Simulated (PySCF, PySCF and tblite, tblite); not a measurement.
# C6H10O2: a path driven as rotation about a bond, and NMR exchange, part 2 of 2

PySCF and tblite. Atoms count from 0. Earlier steps stand in the parts before.

## 9. Barriers, rates and exchange

Job settings and geometry (Å):

```
{"job": {"smiles": "CO/C=C1\\CCC1O", "charge": 0, "mult": 1, "motion": "rotation", "what": "enol ether", "atoms": [2, 1], "drives": [{"terms": [["t", [3, 2, 1, 0], 0.5], ["t", [11, 2, 1, 0], 0.5]], "by": 180, "n": 12}], "study": "path", "level": {"kind": "nmr", "xc": "B3LYP", "basis": "pcSseg-1"}, "fields": [100, 200, 250], "first": 0, "seed": 801, "kind": "path"}, "charge": 0, "multiplicity": 1}
C      3.162506     0.437025     0.497305
O      1.818232     0.803041     0.306785
C      1.000857    -0.192762    -0.145467
C     -0.276571     0.001682    -0.428652
C     -1.230969     1.161596    -0.335158
C     -2.392051     0.184343    -0.600204
C     -1.370154    -0.953362    -0.850600
O     -1.516929    -2.142435    -0.124673
H      3.671031     1.321941     0.876096
H      3.629588     0.126519    -0.443850
H      3.256986    -0.375195     1.226739
H      1.447837    -1.175182    -0.260447
H     -1.245744     1.671424     0.627244
H     -1.087891     1.905745    -1.117440
H     -3.011938    -0.003179     0.274778
H     -3.033372     0.426672    -1.443462
H     -1.308850    -1.265074    -1.896908
H     -1.521326    -1.926481     0.815185
```

Output:

```text
stationary points (kcal/mol above the start)
  n  kind          group   xTB      DFT    lowest mode
  0  minimum      C1       0.00     0.00      45.9
  1  saddle       C1       3.94     2.95    -106.0
  2  minimum      C1      -0.71    -0.49      70.0

GFN2-xTB energies: T/K, barrier G, reaction G (kcal/mol), k forward, k back (1/s)
 150.00     3.87    -0.17   7.25e+06   4.06e+06
 200.00     3.97    -0.11   1.91e+08   1.44e+08
 250.00     4.09    -0.06   1.39e+09   1.25e+09
 298.15     4.21    -0.00   5.13e+09    5.1e+09
 350.00     4.34     0.05   1.42e+10   1.52e+10
 400.00     4.48     0.09   2.97e+10   3.35e+10
 500.00     4.77     0.18   8.57e+10   1.03e+11

B3LYP/pcSseg-1 + D3(BJ) energies: T/K, barrier G, reaction G (kcal/mol), k forward, k back (1/s)
 150.00     2.87     0.05   2.04e+08   2.39e+08
 200.00     2.98     0.11   2.33e+09   3.06e+09
 250.00     3.09     0.17   1.03e+10   1.44e+10
 298.15     3.21     0.22   2.75e+10   3.96e+10
 350.00     3.35     0.27   5.92e+10   8.71e+10
 400.00     3.49     0.32   1.04e+11   1.54e+11
 500.00     3.78     0.40   2.33e+11   3.48e+11
```

Barriers by level (kcal/mol; entropies in cal/(mol K)). Zero-point and thermal terms come from xTB in every row. ΔG‡ leaves symmetry out; the rate counts one path; effective ΔG‡, where given, is the barrier that would give that rate by Eyring's equation alone:

```
                  level   ΔE‡  with zero-point   ΔH‡   ΔS‡  ΔG‡ (298 K)  ΔE of reaction  k at 298 K (1/s)  effective ΔG‡
               GFN2-xTB  3.94             3.64  3.13  -3.6         4.21           -0.71           5.1e+09           4.21
B3LYP/pcSseg-1 + D3(BJ)  2.95             2.65  2.14  -3.6         3.21           -0.49           2.8e+10           3.21
```

Sites that the driver pairs across this motion, and where their lines would merge (no couplings; faster rotations or exchange between molecules can average them sooner):

```
nucleus        sites: shielding (ppm)  proton frequency (MHz)  spread (Hz)  coalescence (K)  lines at 298 K
    17O    O1: 240.6; O1 (end): 224.2                     250          557               66               –
    13C      C3: 51.8; C3 (end): 60.0                     250          514               65               –
    13C    C0: 120.7; C0 (end): 123.5                     250          176               62               –
    13C    C4: 160.2; C4 (end): 157.7                     250          158               62               –
     1H  H13: 29.46; H13 (end): 29.04                     250          106               61               –
     1H  H12: 29.17; H12 (end): 28.79                     250           94               60               –
    13C    C5: 147.0; C5 (end): 145.8                     250           76               60               –
     1H  H11: 25.45; H11 (end): 25.27                     250           46               59               –
```

Rows that set an atom against itself at the end compare its shielding in the two forms.

Lines of quadrupolar nuclei are broad, so their coalescence could hardly be seen.

## 10. Shieldings, start: HF/pcSseg-1

Job settings and geometry (Å):

```
{"job": {"kind": "nmr", "xc": "HF", "basis": "pcSseg-1", "pop": false}, "charge": 0, "multiplicity": 1}
C      3.162506     0.437025     0.497305
O      1.818232     0.803041     0.306785
C      1.000857    -0.192762    -0.145467
C     -0.276571     0.001682    -0.428652
C     -1.230969     1.161596    -0.335158
C     -2.392051     0.184343    -0.600204
C     -1.370154    -0.953362    -0.850600
O     -1.516929    -2.142435    -0.124673
H      3.671031     1.321941     0.876096
H      3.629588     0.126519    -0.443850
H      3.256986    -0.375195     1.226739
H      1.447837    -1.175182    -0.260447
H     -1.245744     1.671424     0.627244
H     -1.087891     1.905745    -1.117440
H     -3.011938    -0.003179     0.274778
H     -3.033372     0.426672    -1.443462
H     -1.308850    -1.265074    -1.896908
H     -1.521326    -1.926481     0.815185
```

Output:

```text
final grid: 143384 points
cycle   1  E = -382.4770568454  dE =  2.031e+00  |g| = 7.342e-01  |ddm| = 3.793e+00
cycle   2  E = -382.5898490989  dE = -1.128e-01  |g| = 3.781e-01  |ddm| = 7.953e-01
cycle   3  E = -382.6155380170  dE = -2.569e-02  |g| = 9.100e-02  |ddm| = 3.497e-01
cycle   4  E = -382.6177227931  dE = -2.185e-03  |g| = 2.228e-02  |ddm| = 1.065e-01
cycle   5  E = -382.6178721338  dE = -1.493e-04  |g| = 6.535e-03  |ddm| = 3.006e-02
cycle   6  E = -382.6178864598  dE = -1.433e-05  |g| = 1.892e-03  |ddm| = 9.280e-03
cycle   7  E = -382.6178889239  dE = -2.464e-06  |g| = 8.769e-04  |ddm| = 4.424e-03
cycle   8  E = -382.6178893389  dE = -4.150e-07  |g| = 2.486e-04  |ddm| = 1.929e-03
cycle   9  E = -382.6178893834  dE = -4.448e-08  |g| = 7.532e-05  |ddm| = 7.119e-04
cycle  10  E = -382.6178893865  dE = -3.143e-09  |g| = 2.726e-05  |ddm| = 1.896e-04
cycle  11  E = -382.6178893870  dE = -4.859e-10  |g| = 7.673e-06  |ddm| = 6.935e-05
converged SCF energy = -382.6178893870

GIAO shielding tensors (ppm)
atom      isotropic    diamagn.    paramagn.     s11        s22        s33       span
  0 C      138.023     239.006    -100.984    109.774    117.069    187.226     77.452
  1 O      292.754     400.326    -107.572    209.961    330.747    337.553    127.592
  2 C       43.556     254.699    -211.143    -66.529     89.443    107.754    174.283
  3 C       65.922     257.295    -191.373    -25.651     80.109    143.307    168.959
  4 C      174.841     244.057     -69.216    166.821    171.155    186.548     19.727
  5 C      162.968     255.034     -92.066    144.322    159.453    185.128     40.806
  6 C      128.140     240.713    -112.573    103.805    127.519    153.097     49.293
  7 O      268.282     391.627    -123.345    241.865    267.710    295.270     53.404
  8 H       28.341      27.467       0.874     24.133     26.238     34.653     10.521
  9 H       28.722      27.976       0.747     24.891     26.524     34.752      9.860
 10 H       28.758      28.497       0.260     24.937     26.727     34.609      9.672
 11 H       25.787      33.867      -8.080     23.043     23.801     30.516      7.474
 12 H       29.545      30.575      -1.030     25.613     27.696     35.327      9.714
 13 H       29.822      30.305      -0.483     25.851     27.841     35.774      9.923
 14 H       30.435      31.343      -0.908     27.790     28.192     35.322      7.532
 15 H       29.810      30.429      -0.619     26.323     27.192     35.915      9.592
 16 H       27.669      30.125      -2.456     24.413     27.205     31.390      6.977
 17 H       31.264      33.782      -2.518     23.700     29.359     40.732     17.031
```

It took 11 s on 1 thread of Arm Neoverse V2, shared host; peak memory 0.84 GiB.

This run: HOMO -8.89 eV, LUMO 3.95 eV; dipole 1.72 D.

## 11. Single-point energy, saddle of leg 1: HF/pcSseg-1

Job settings and geometry (Å):

```
{"job": {"kind": "sp", "xc": "HF", "basis": "pcSseg-1", "pop": false}, "charge": 0, "multiplicity": 1}
C      2.802911     0.725208     0.416611
O      1.826610     0.154806     1.260168
C      0.943804    -0.686235     0.611976
C     -0.145158    -0.271092    -0.008902
C     -0.828126     1.059485    -0.183330
C     -2.114677     0.307052    -0.570516
C     -1.307928    -1.015958    -0.627096
O     -1.806155    -2.137357     0.039003
H      3.427282     1.350052     1.052599
H      2.345746     1.340154    -0.366002
H      3.420737    -0.047880    -0.055093
H      1.190085    -1.744029     0.664095
H     -0.875706     1.675802     0.712941
H     -0.412714     1.655122    -0.995770
H     -2.857635     0.295672     0.224642
H     -2.590384     0.610656    -1.499293
H     -1.110553    -1.349575    -1.649505
H     -1.908138    -1.921884     0.973471
```

Output:

```text
final grid: 143384 points
cycle   1  E = -382.4714602061  dE =  2.007e+00  |g| = 7.419e-01  |ddm| = 3.756e+00
cycle   2  E = -382.5844664552  dE = -1.130e-01  |g| = 3.932e-01  |ddm| = 7.795e-01
cycle   3  E = -382.6122614623  dE = -2.780e-02  |g| = 9.106e-02  |ddm| = 3.562e-01
cycle   4  E = -382.6144924789  dE = -2.231e-03  |g| = 2.173e-02  |ddm| = 1.074e-01
cycle   5  E = -382.6146315544  dE = -1.391e-04  |g| = 5.971e-03  |ddm| = 2.966e-02
cycle   6  E = -382.6146429191  dE = -1.136e-05  |g| = 1.635e-03  |ddm| = 8.579e-03
cycle   7  E = -382.6146444354  dE = -1.516e-06  |g| = 6.901e-04  |ddm| = 3.415e-03
cycle   8  E = -382.6146446600  dE = -2.246e-07  |g| = 1.900e-04  |ddm| = 1.336e-03
cycle   9  E = -382.6146446860  dE = -2.607e-08  |g| = 5.853e-05  |ddm| = 5.159e-04
cycle  10  E = -382.6146446881  dE = -2.084e-09  |g| = 2.188e-05  |ddm| = 1.421e-04
cycle  11  E = -382.6146446884  dE = -3.124e-10  |g| = 6.927e-06  |ddm| = 5.141e-05
converged SCF energy = -382.6146446884
```

Wall time 4 s (1 thread of Arm Neoverse V2, shared host); peak memory 0.58 GiB.

Key values: HOMO -9.55 eV, LUMO 3.70 eV; dipole 1.95 D.

## 12. Shieldings, end: HF/pcSseg-1

Job settings and geometry (Å):

```
{"job": {"kind": "nmr", "xc": "HF", "basis": "pcSseg-1", "pop": false}, "charge": 0, "multiplicity": 1}
C      2.450622     0.903667     0.474689
O      2.250870    -0.482257     0.628928
C      1.060156    -0.998823     0.231737
C     -0.008489    -0.426017    -0.300202
C     -0.519436     0.948261    -0.672330
C     -1.921787     0.341742    -0.860436
C     -1.327932    -1.075063    -0.669305
O     -1.929969    -1.923306     0.266806
H      3.489228     1.089018     0.744620
H      1.797894     1.474170     1.140983
H      2.279753     1.218181    -0.557445
H      1.052277    -2.067988     0.406725
H     -0.444562     1.716150     0.096637
H     -0.093414     1.337320    -1.597356
H     -2.615845     0.605663    -0.064366
H     -2.396471     0.525730    -1.820562
H     -1.287997    -1.656361    -1.594572
H     -1.922226    -1.487274     1.126853
```

Output:

```text
final grid: 143384 points
cycle   1  E = -382.4770524334  dE =  2.044e+00  |g| = 7.297e-01  |ddm| = 3.766e+00
cycle   2  E = -382.5879660628  dE = -1.109e-01  |g| = 3.834e-01  |ddm| = 7.712e-01
cycle   3  E = -382.6144757585  dE = -2.651e-02  |g| = 9.547e-02  |ddm| = 3.514e-01
cycle   4  E = -382.6168396092  dE = -2.364e-03  |g| = 2.385e-02  |ddm| = 1.075e-01
cycle   5  E = -382.6170018869  dE = -1.623e-04  |g| = 6.234e-03  |ddm| = 3.051e-02
cycle   6  E = -382.6170146485  dE = -1.276e-05  |g| = 1.862e-03  |ddm| = 9.155e-03
cycle   7  E = -382.6170165190  dE = -1.871e-06  |g| = 7.265e-04  |ddm| = 3.672e-03
cycle   8  E = -382.6170168129  dE = -2.939e-07  |g| = 2.141e-04  |ddm| = 1.651e-03
cycle   9  E = -382.6170168442  dE = -3.126e-08  |g| = 7.004e-05  |ddm| = 5.648e-04
cycle  10  E = -382.6170168467  dE = -2.574e-09  |g| = 3.198e-05  |ddm| = 1.409e-04
cycle  11  E = -382.6170168473  dE = -5.514e-10  |g| = 8.864e-06  |ddm| = 6.566e-05
converged SCF energy = -382.6170168473

GIAO shielding tensors (ppm)
atom      isotropic    diamagn.    paramagn.     s11        s22        s33       span
  0 C      140.472     243.741    -103.269    119.175    119.832    182.409     63.234
  1 O      273.811     395.612    -121.800    177.808    307.295    336.330    158.522
  2 C       42.395     248.521    -206.126    -68.768     77.593    118.360    187.128
  3 C       76.176     262.618    -186.441     -4.449     87.019    145.960    150.409
  4 C      172.971     244.336     -71.365    163.646    168.447    186.820     23.174
  5 C      162.028     252.438     -90.410    144.185    157.392    184.506     40.321
  6 C      127.685     242.640    -114.955    103.710    127.168    152.178     48.469
  7 O      267.247     390.910    -123.663    237.860    268.506    295.376     57.516
  8 H       28.336      28.275       0.061     23.920     26.487     34.600     10.680
  9 H       28.561      30.948      -2.387     24.977     27.538     33.168      8.191
 10 H       28.553      30.666      -2.112     24.673     28.351     32.636      7.962
 11 H       25.527      30.995      -5.469     21.843     25.090     29.646      7.803
 12 H       29.368      31.234      -1.866     24.899     28.397     34.809      9.910
 13 H       29.587      30.751      -1.164     25.372     28.408     34.982      9.610
 14 H       30.377      31.243      -0.865     27.792     28.203     35.137      7.345
 15 H       29.821      30.414      -0.592     26.297     27.203     35.963      9.666
 16 H       27.702      30.400      -2.698     24.212     27.412     31.483      7.271
 17 H       31.233      33.484      -2.251     23.509     29.347     40.843     17.334
```

It took 11 s on 1 thread of Arm Neoverse V2, shared host; peak memory 0.84 GiB.

Key values: HOMO -9.05 eV, LUMO 3.93 eV; dipole 2.85 D.

## 13. Second level: HF/pcSseg-1 + D3(BJ)

Changed since step 9:

```diff
@@ -1,2 +1,2 @@
-{"job": {"smiles": "CO/C=C1\\CCC1O", "charge": 0, "mult": 1, "motion": "rotation", "what": "enol ether", "atoms": [2, 1], "drives": [{"terms": [["t", [3, 2, 1, 0], 0.5], ["t", [11, 2, 1, 0], 0.5]], "by": 180, "n": 12}], "study": "path", "level": {"kind": "nmr", "xc": "B3LYP", "basis": "pcSseg-1"}, "fields": [100, 200, 250], "first": 0, "seed": 801, "kind": "path"}, "charge": 0, "multiplicity": 1}
+{"job": {"smiles": "CO/C=C1\\CCC1O", "charge": 0, "mult": 1, "motion": "rotation", "what": "enol ether", "atoms": [2, 1], "drives": [{"terms": [["t", [3, 2, 1, 0], 0.5], ["t", [11, 2, 1, 0], 0.5]], "by": 180, "n": 12}], "study": "path", "level": {"kind": "nmr", "xc": "HF", "basis": "pcSseg-1", "wide": true}, "fields": [100, 200, 250], "first": 0, "seed": 801, "kind": "pathvar"}, "charge": 0, "multiplicity": 1}
 C      3.162506     0.437025     0.497305
```

Output:

```text
stationary points (kcal/mol above the start)
  n  kind          group   xTB      DFT    lowest mode
  0  minimum      C1       0.00     0.00      45.9
  1  saddle       C1       3.94     1.62    -106.0
  2  minimum      C1      -0.71    -1.10      70.0

GFN2-xTB energies: T/K, barrier G, reaction G (kcal/mol), k forward, k back (1/s)
 150.00     3.87    -0.17   7.25e+06   4.06e+06
 200.00     3.97    -0.11   1.91e+08   1.44e+08
 250.00     4.09    -0.06   1.39e+09   1.25e+09
 298.15     4.21    -0.00   5.13e+09    5.1e+09
 350.00     4.34     0.05   1.42e+10   1.52e+10
 400.00     4.48     0.09   2.97e+10   3.35e+10
 500.00     4.77     0.18   8.57e+10   1.03e+11

B3LYP/pcSseg-1 + D3(BJ) energies: T/K, barrier G, reaction G (kcal/mol), k forward, k back (1/s)
 150.00     2.87     0.05   2.04e+08   2.39e+08
 200.00     2.98     0.11   2.33e+09   3.06e+09
 250.00     3.09     0.17   1.03e+10   1.44e+10
 298.15     3.21     0.22   2.75e+10   3.96e+10
 350.00     3.35     0.27   5.92e+10   8.71e+10
 400.00     3.49     0.32   1.04e+11   1.54e+11
 500.00     3.78     0.40   2.33e+11   3.48e+11

HF/pcSseg-1 + D3(BJ) energies: T/K, barrier G, reaction G (kcal/mol), k forward, k back (1/s)
 150.00     1.55    -0.56   1.75e+10   2.69e+09
 200.00     1.65    -0.50   6.56e+10   1.88e+10
 250.00     1.77    -0.44   1.49e+11   6.15e+10
 298.15     1.89    -0.39   2.58e+11   1.34e+11
 350.00     2.02    -0.34   3.99e+11   2.46e+11
 400.00     2.16    -0.29   5.51e+11   3.83e+11
 500.00     2.45    -0.21   8.86e+11    7.2e+11
```

Barriers by level (kcal/mol; entropies in cal/(mol K)). Zero-point and thermal terms come from xTB in every row. ΔG‡ leaves symmetry out; the rate counts one path; effective ΔG‡, where given, is the barrier that would give that rate by Eyring's equation alone:

```csv
level,ΔE‡,with zero-point,ΔH‡,ΔS‡,ΔG‡ (298 K),ΔE of reaction,k at 298 K (1/s),effective ΔG‡
GFN2-xTB,3.94,3.64,3.13,-3.6,4.21,-0.71,5.1e+09,4.21
B3LYP/pcSseg-1 + D3(BJ),2.95,2.65,2.14,-3.6,3.21,-0.49,2.8e+10,3.21
HF/pcSseg-1 + D3(BJ),1.62,1.32,0.81,-3.6,1.89,-1.10,2.6e+11,1.89
```

## 14. Summary of results

The summary covers parts 1 to 2.

| quantity | value |
| --- | --- |
| barrier (B3LYP/pcSseg-1 + D3(BJ)) | ΔE‡ 3.0, ΔG‡(298 K) 3.2 kcal/mol |
| barrier (GFN2-xTB) | ΔE‡ 3.9 kcal/mol |
| rate at 298 K | 2.8e+10 s⁻¹ |
| end of the path | -0.5 kcal/mol from the start |

What this shows: The barrier is 3.0 kcal/mol at the DFT level (xTB: 3.9); with thermal terms and the count of paths the DFT value gives a rate of 2.8e+10 s⁻¹ at 298 K. An error of 1.4 kcal/mol changes that rate tenfold. HF/pcSseg-1 + D3(BJ) moves the barrier from 3.0 to 1.6 kcal/mol.
